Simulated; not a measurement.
**CmTlSe2 (NaFeO2 type): equation of state**

Computed with an electronic-structure code (DFT PBEsol, scalar-relativistic, plane waves, PAW, unless a step's input says otherwise).

## 1. The starting structure

The structure is trigonal, space group R-3m (No. 166). The conventional cell has a = 4.176 Å, b = 4.176 Å, c = 22.797 Å, α = 90.00°, β = 90.00°, γ = 120.00°. Around Tl (site symmetry -3m) lie 6 Se at 3.26 Å. Cm (site symmetry -3m) is surrounded by 6 Se at 2.89 Å. Around Se (site symmetry 3m) lie 3 Cm at 2.89 Å and 3 Tl at 3.26 Å.

As a file:

```xyz
4
Lattice="2.0882 1.2056 7.5992 -2.0882 1.2056 7.5992 0.0000 -2.4113 7.5992" Properties=species:S:1:pos:R:3 pbc="T T T"
Tl    0.0000    0.0000   11.3987
Cm    0.0000    0.0000    0.0000
Se    0.0000    0.0000    5.9992
Se    0.0000    0.0000   16.7983
```

An earlier run at PBEsol left this cell at 28.698 Å³/atom and -0.02 GPa (8×8×8 mesh).

Volume factors to run: 0.980, 1.020, 0.960, 1.040.

## 2. Scaling the volume by 0.980

File input.yaml:

```yaml
crystal:
  lattice:
    - [2.0742070373, 1.1975439914, 7.5481600927]
    - [-2.0742070373, 1.1975439914, 7.5481600927]
    - [0.0, -2.3950879827, 7.5481600927]
  atoms:
    - { symbol: Tl, position: [0.5, 0.5, 0.5] }
    - { symbol: Cm, position: [0.0, 0.0, 0.0], spin: 7.31 }
    - { symbol: Se, position: [0.2631504742, 0.2631504742, 0.2631504742] }
    - { symbol: Se, position: [0.7368495258, 0.7368495258, 0.7368495258] }
basis:
  ecutwfc: 420
  ecutrho_ratio: 4
kpoints:
  mp_grid: { grid: [8, 8, 8] }
hamiltonian:
  xc: pbesol
scf:
  occupations: { method: gaussian, width: 0.05 }
output:
  forces: true
  stress: true
  eigenvalues: true
  populations: true
magnetization:
  spin_polarized: true
relax:
  f_tol: 0.01
  max_steps: 40
  cell: { stress_tol: 0.1, fix: [volume] }
```

Launch:

```sh
$ dft run input.yaml --threads 4 --pin off --max-ram 4096MiB --backend cpu --events-out ev --progress --plain --runs-dir out
```

**Question.** How long does this run take on 4 threads of Intel Xeon Gold 6455B (Sapphire Rapids), shared host, and how much memory does it need?

About 21 s, with a peak of 0.86 GiB.
